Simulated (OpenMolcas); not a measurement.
# SbH2 (SMILES [SbH2]): UHF/def2-SVPD (RICD fitting, core potential, PCM cyclohexane), part 2 of 2

OpenMolcas 26.06.

## 3. The singlet cation, same level

The input, mol.input:

```
>>> EXPORT MOLCAS_PRINT=2

&GATEWAY
 BASLIB
 $CurrDir
 COORD
 3
 angstrom
 Sb       0.727716      -0.322024       0.348663
 H        0.087722       1.287216       0.135225
 H       -0.667276      -0.928258      -0.442015
 BASIS
 def2-SVPD
 GROUP
 NoSym
 RICD
 RF-INPUT
 PCM-Model
 Solvent=cyclohexane
 End of RF-Input
>>> EXPORT MOLCAS_MAXITER=60
>>> Do While

&SEWARD

&SCF
 CHARGE
 1
 PRORBITALS
 0

&SLAPAF
>>> EndDo
```

The basis set def2-SVPD is read from a file made from the Basis Set Exchange's data (not shown).

Launch:

```sh
$ export MOLCAS_MEM=1860
$ pymolcas mol.input > mol.log
```

The program printed:

```text
--- Start Module: gateway ---

                                              &GATEWAY

                       available to each process: 1.9 GB of memory, 1 thread

 Basis Set     1 Label: SB.DEF2-SVPD
 Basis set is read from library:.
 basistype.tbl is not found

 Basis Set     2 Label: H.DEF2-SVPD
 Basis set is read from library:.
 basistype.tbl is not found

++    Symmetry information:
      ---------------------

                    Character Table for C1

                             E
                    a        1  x, y, xy, Rz, z, xz, Ry, yz, Rx, I
--

++    Basis set information:
      ----------------------

      Basis set label: SB.DEF2-SVPD....ECP.....

      Electronic valence basis set:
      ------------------
      Associated Effective Charge  23.000000 au
      Associated Actual Charge     51.000000 au
      Nuclear Model: Point charge

      Shell  nPrim  nBasis  Cartesian Spherical Contaminant
         s      11       5        X
         p       7       4        X
         d       7       3                 X

      Pseudo Potential specification:
      =======================================

      Number of Core Electrons:  28

      Potential  nTerms
           H       2
         s-H       4
         p-H       6
         d-H       6

      Effective Core Potential specification:
      =======================================

      Basis set label: H.DEF2-SVPD.........

      Electronic valence basis set:
      ------------------
      Associated Effective Charge   1.000000 au
      Associated Actual Charge      1.000000 au
      Nuclear Model: Point charge

      Shell  nPrim  nBasis  Cartesian Spherical Contaminant
         s       4       2        X
         p       2       2        X
--

++    Molecular structure info:
      -------------------------

                    ************************************************
                    **** Cartesian Coordinates / bohr, angstrom ****
                    ************************************************

     Center  Label                x              y              z                     x              y              z
        1      SB1              1.375184      -0.608537       0.658878              0.727716      -0.322024       0.348663
        2      H2               0.165771       2.432486       0.255538              0.087722       1.287216       0.135225
        3      H3              -1.260969      -1.754153      -0.835287             -0.667276      -0.928258      -0.442015

                    ***************************************
                    *    InterNuclear Distances / bohr    *
                    ***************************************

               1 SB1           2 H2            3 H3
    1 SB1      0.000000
    2 H2       3.297451        0.000000
    3 H3       3.239486        4.555594        0.000000

                    *******************************************
                    *    InterNuclear Distances / angstrom    *
                    *******************************************

               1 SB1           2 H2            3 H3
    1 SB1      0.000000
    2 H2       1.744936        0.000000
    3 H3       1.714262        2.410716        0.000000
--

            Nuclear Potential Energy             14.29448759 au

--- Stop Module: gateway /rc=_RC_ALL_IS_WELL_ ---

>>> EXPORT MOLCAS_MAXITER = 60

--- Start Module: seward ---

                                              &SEWARD

                       available to each process: 1.9 GB of memory, 1 thread

               SEWARD will generate:
                  Multipole Moment integrals up to order  2
                  Kinetic Energy integrals
                  Nuclear Attraction integrals (point charge)
                  One-Electron Hamiltonian integrals modified with ECP contributions
                  Velocity integrals
                  Reaction Field integrals (PCM)
                  Pseudo Potential integrals
                  Orbital angular momentum around (  1.3437  -0.5930   0.6433 )
                  Velocity quadrupole around (  1.3437  -0.5930   0.6433 )
                  RI decomposed two-electron repulsion integrals stored Cholesky style
                   - acCD auxiliary basis
                   - CD Threshold:   1.00E-04

                   Integrals are discarded if absolute value <: 1.00E-14
                   Integral cutoff threshold is set to       <: 1.00E-16

            Nuclear Potential Energy             14.29448759 au

      Basis set specifications :
      Symmetry species         a
      Basis functions           48

--- Stop Module: seward /rc=_RC_ALL_IS_WELL_ ---

--- Start Module: scf ---

                                                &SCF

                       available to each process: 1.9 GB of memory, 1 thread

++    Input section:
      --------------

      Header of the integral files:

      Cartesian coordinates in angstrom:
      -----------------------------------------------------
      No.  Label        X            Y            Z
      -----------------------------------------------------
       1   SB1        0.72771600  -0.32202400   0.34866300
       2   H2         0.08772200   1.28721600   0.13522500
       3   H3        -0.66727600  -0.92825800  -0.44201500
      -----------------------------------------------------
      Nuclear repulsion energy =   14.29448759
--

++    Orbital specifications:
      -----------------------

      Symmetry species               1
[... 46 lines left out ...]
++ Convergence information
                                   SCF        iterations: Energy and convergence statistics
[... 19 lines left out ...]
       Convergence after  11 Iterations
[... 3 lines left out ...]
 *                                             SCF/KS-DFT Program, Final results                                             *
 *                                                       Final Results                                                       *
[... 36 lines left out ...]
      Dipole Moment (debye):
[... 79 lines left out ...]
 Convergence test a la Schlegel.
 Convergence criterion on gradient/para.<=: 3.0E-04
 Convergence criterion on step/parameter<=: 3.0E-04
 Convergence criterion on energy change <=: 0.0E+00
[... 17 lines left out ...]
  force constant weighted redundant internal coordinates.
[... 16 lines left out ...]
Iter      Energy       Change     Norm      Max    Element    Max     Element     Final Energy Update Update   Index
[... 4 lines left out ...]
       +  Value      Threshold Converged? +  Value      Threshold Converged? +
[... 6 lines left out ...]
 Convergence not reached yet!
[... 67 lines left out ...]
Iter      Energy       Change     Norm      Max    Element    Max     Element     Final Energy Update Update   Index
[... 5 lines left out ...]
       +  Value      Threshold Converged? +  Value      Threshold Converged? +
[... 6 lines left out ...]
 Convergence not reached yet!
[... 50 lines left out ...]
Iter      Energy       Change     Norm      Max    Element    Max     Element     Final Energy Update Update   Index
[... 6 lines left out ...]
       +  Value      Threshold Converged? +  Value      Threshold Converged? +
[... 6 lines left out ...]
 Convergence not reached yet!
[... 49 lines left out ...]
Iter      Energy       Change     Norm      Max    Element    Max     Element     Final Energy Update Update   Index
[... 7 lines left out ...]
       +  Value      Threshold Converged? +  Value      Threshold Converged? +
[... 6 lines left out ...]
 Convergence not reached yet!
[... 50 lines left out ...]
Iter      Energy       Change     Norm      Max    Element    Max     Element     Final Energy Update Update   Index
[... 8 lines left out ...]
       +  Value      Threshold Converged? +  Value      Threshold Converged? +
[... 6 lines left out ...]
 Geometry is converged in   5 iterations to a Minimum Structure
[... 7 lines left out ...]
  Geometrical information of the final structure
[... 2 lines left out ...]
  NOTE: on convergence the final predicted structure will be printed here.
[... 3 lines left out ...]
 * Nuclear coordinates of the final structure / bohr     *
[... 7 lines left out ...]
 * Nuclear coordinates of the final structure / angstrom *
[... 15 lines left out ...]
                    *******************************************
                    *    InterNuclear Distances / angstrom    *
                    *******************************************

               1 SB1           2 H2            3 H3
    1 SB1      0.000000
    2 H2       1.697288        0.000000
    3 H3       1.697446        2.451368        0.000000
--
--- Stop Module: slapaf /rc=_RC_INVOKED_OTHER_MODULE_ ---

--- Start Module: last_energy ---

                                            &LAST_ENERGY

                       available to each process: 1.9 GB of memory, 1 thread

    Geometry read from RUNFILE

               SEWARD will generate:
                  Multipole Moment integrals up to order  2
                  Kinetic Energy integrals
                  Nuclear Attraction integrals (point charge)
                  One-Electron Hamiltonian integrals modified with ECP contributions
                  Velocity integrals
                  Reaction Field integrals (PCM)
                  Pseudo Potential integrals
                  Orbital angular momentum around (  1.3437  -0.5930   0.6433 )
                  Velocity quadrupole around (  1.2831  -0.5421   0.6151 )
                  RI decomposed two-electron repulsion integrals stored Cholesky style
                   - acCD auxiliary basis
                   - CD Threshold:   1.00E-04

                   Integrals are discarded if absolute value <: 1.00E-14
                   Integral cutoff threshold is set to       <: 1.00E-16

            Nuclear Potential Energy             14.55699746 au

      Basis set specifications :
      Symmetry species         a
      Basis functions           48

++    Input section:
      --------------

      Header of the integral files:

      Cartesian coordinates in angstrom:
      -----------------------------------------------------
      No.  Label        X            Y            Z
      -----------------------------------------------------
       1   SB1        0.69488575  -0.29442760   0.33336672
       2   H2         0.11480272   1.29006525   0.14986867
       3   H3        -0.66152646  -0.95870365  -0.44136239
      -----------------------------------------------------
      Nuclear repulsion energy =   14.55699746
--

++    Orbital specifications:
      -----------------------

      Symmetry species               1
                                     a
      Frozen orbitals                0
      Occupied orbitals             12
      Secondary orbitals            36
      Deleted orbitals               0
      Total number of orbitals      48
      Number of basis functions     48
--

      Molecular charge                           1.000

      Polarizable Continuum Model (PCM) activated
      Solvent: cyclohexane
      Version: Dielectric
      Average area for surface element on the cavity boundary: 0.4000 angstrom^2
      Minimum radius for added spheres: 0.2000 angstrom
      Calculation type: equilibrium

++    Optimization specifications:
      ----------------------------

      SCF Algorithm: LK-RI/DF
      LK screening threshold:                     4.50E-02
      Local-Exchange (LK) algorithm.
       - the density matrix is decomposed
      The actual AO density is used
      Number of density matrices in core                 5
      Maximum number of NDDO SCF iterations            400
      Maximum number of HF SCF iterations              400
      Threshold for SCF energy change             1.00E-09
      Threshold for density matrix                1.00E-04
      Threshold for Fock matrix                   1.50E-04
      Threshold for linear dependence             1.00E-09
      Threshold at which DIIS is turned on        1.50E-01
      Maximum depth in the DIIS procedure                5
      Maximum depth in the BFGS Hessian update          30
      Threshold at which QNR/C2DIIS is turned on  7.50E-02
      Threshold for Norm(delta) (QNR/C2DIIS)      1.00E-03
      All orbitals punched on: SCFORB
--

      Detected old SCF orbitals

++ Convergence information
                                   SCF        iterations: Energy and convergence statistics

Iter     Tot. SCF        One-elec.       Two-elec.     Energy      Max Dij or  Max Fij      DNorm      TNorm      AccCon     Time
         Energy          Energy          Energy        Change      Delta Norm                                                in Sec.
   1  -240.137606690  -388.764841950   161.943441052   0.00E+00    1.13E-05    5.57E-05     6.73E+00   8.10E+01   None         0.
   2  -240.137606691  -388.764846340   161.943445441  -1.00E-09*   4.40E-06    1.68E-06     6.73E+00   8.10E+01   EDIIS        0.
   3  -240.137606691  -388.764845497   161.943444597  -4.83E-11    8.03E-07    7.46E-07     6.73E+00   8.10E+01   c2DIIS       0.

       Convergence after   3 Iterations
--

 *****************************************************************************************************************************
 *                                             SCF/KS-DFT Program, Final results                                             *
 *                                                       Final Results                                                       *
 *****************************************************************************************************************************

::    Total SCF energy                               -240.1376066912
      One-electron energy                            -388.7648454967
      Two-electron energy                             161.9434445972
      Nuclear repulsion energy                        -13.3162057917
      Kinetic energy (interpolated)                    93.1999187625
      Virial theorem                                    2.5765860087
      Total spin, S(S+1)                                0.0000000000
      Total spin, S                                     0.0000000000
      Max non-diagonal density matrix element           0.0000008030
      Max non-diagonal Fock matrix element              0.0000007463

      No orbitals printed

++    Molecular charges:
      ------------------

      Mulliken charges per centre
      ---------------------------

                SB1     H2      H3
      Total   21.9408  1.0296  1.0296

      N-E      1.0592 -0.0296 -0.0296

      Total electronic charge=   24.000000

      Total            charge=    1.000000
--

++    Molecular properties:
      ---------------------

      Charge (e):
                      =    1.0000
      Dipole Moment (debye):
      Origin of the operator (angstrom)=    0.6790   -0.2869    0.3255
                   X= -5.7285E-01               Y=  2.7217E-01               Z= -2.8382E-01           Total=  6.9483E-01
      Center of Charge (angstrom)
                     X=    0.55974475               Y=   -0.23021826               Z=    0.26641965
      Quadrupole Moment (debye*angstrom):
      Origin of the operator (angstrom)=    0.6790   -0.2869    0.3255
                  XX= -2.2958E+01              XY=  6.7803E-01              XZ= -1.8421E+00              YY= -2.2660E+01
                  YZ=  1.0219E-01              ZZ= -2.0370E+01
      In traceless form (debye*angstrom)
                  XX= -1.4434E+00              XY=  1.0170E+00              XZ= -2.7631E+00              YY= -9.9564E-01
                  YZ=  1.5328E-01              ZZ=  2.4390E+00
--

--- Stop Module: last_energy /rc=_RC_ALL_IS_WELL_ ---
--- Module last_energy spent 1 second ---

>>> END DO

.##################.
.# Happy landing! #.
.##################.

    Timing: Wall=12.94 User=10.47 System=1.74
```

It took 14 s on 1 thread of Intel Xeon 6975P-C (Granite Rapids), shared host.

Steps, from the record of the run:

```tsv
step	energy from the first frame kept (eV)	largest force (eV/Å)
0	0.0000	0.9878
1	-0.0232	0.4441
2	-0.0290	0.1352
3	-0.0300	0.0209
4	-0.0301	0.0060
```

After the run. Bond lengths: Sb1–H2 1.697 Å, Sb1–H3 1.697 Å. Angles: H2–Sb1–H3 92.5°.

## 4. What came out

What follows sums up all 2 parts.

Level: UHF/def2-SVPD (RICD fitting, core potential, PCM cyclohexane).

```
                                                               quantity          value
                                  doublet SbH2: total energy at the end  -240.39451 Eh
                                            doublet SbH2: dipole moment         0.14 D
                       doublet SbH2: HOMO energy (highest over α and β)       -8.81 eV
                        doublet SbH2: LUMO energy (lowest over α and β)        0.56 eV
                                                     doublet SbH2: ⟨S²⟩          0.766
                                singlet cation: total energy at the end  -240.13761 Eh
                                            singlet cation: HOMO energy      -14.89 eV
                                            singlet cation: LUMO energy       -5.22 eV
                                          singlet cation: HOMO–LUMO gap        9.67 eV
adiabatic ionisation energy (to the singlet cation, no zero-point term)       6.991 eV
```

**Reading.** The adiabatic ionisation energy (to the singlet cation, no zero-point term) is 6.99 eV (161 kcal/mol). The optimisation (doublet SbH2) took 4 steps and changed the energy by -0.021 eV. The optimisation (singlet cation) took 4 steps and changed the energy by -0.030 eV. Mulliken charges (singlet cation) run from -0.03 on H2 to +1.06 on Sb1; in a basis this large or diffuse they mean little.
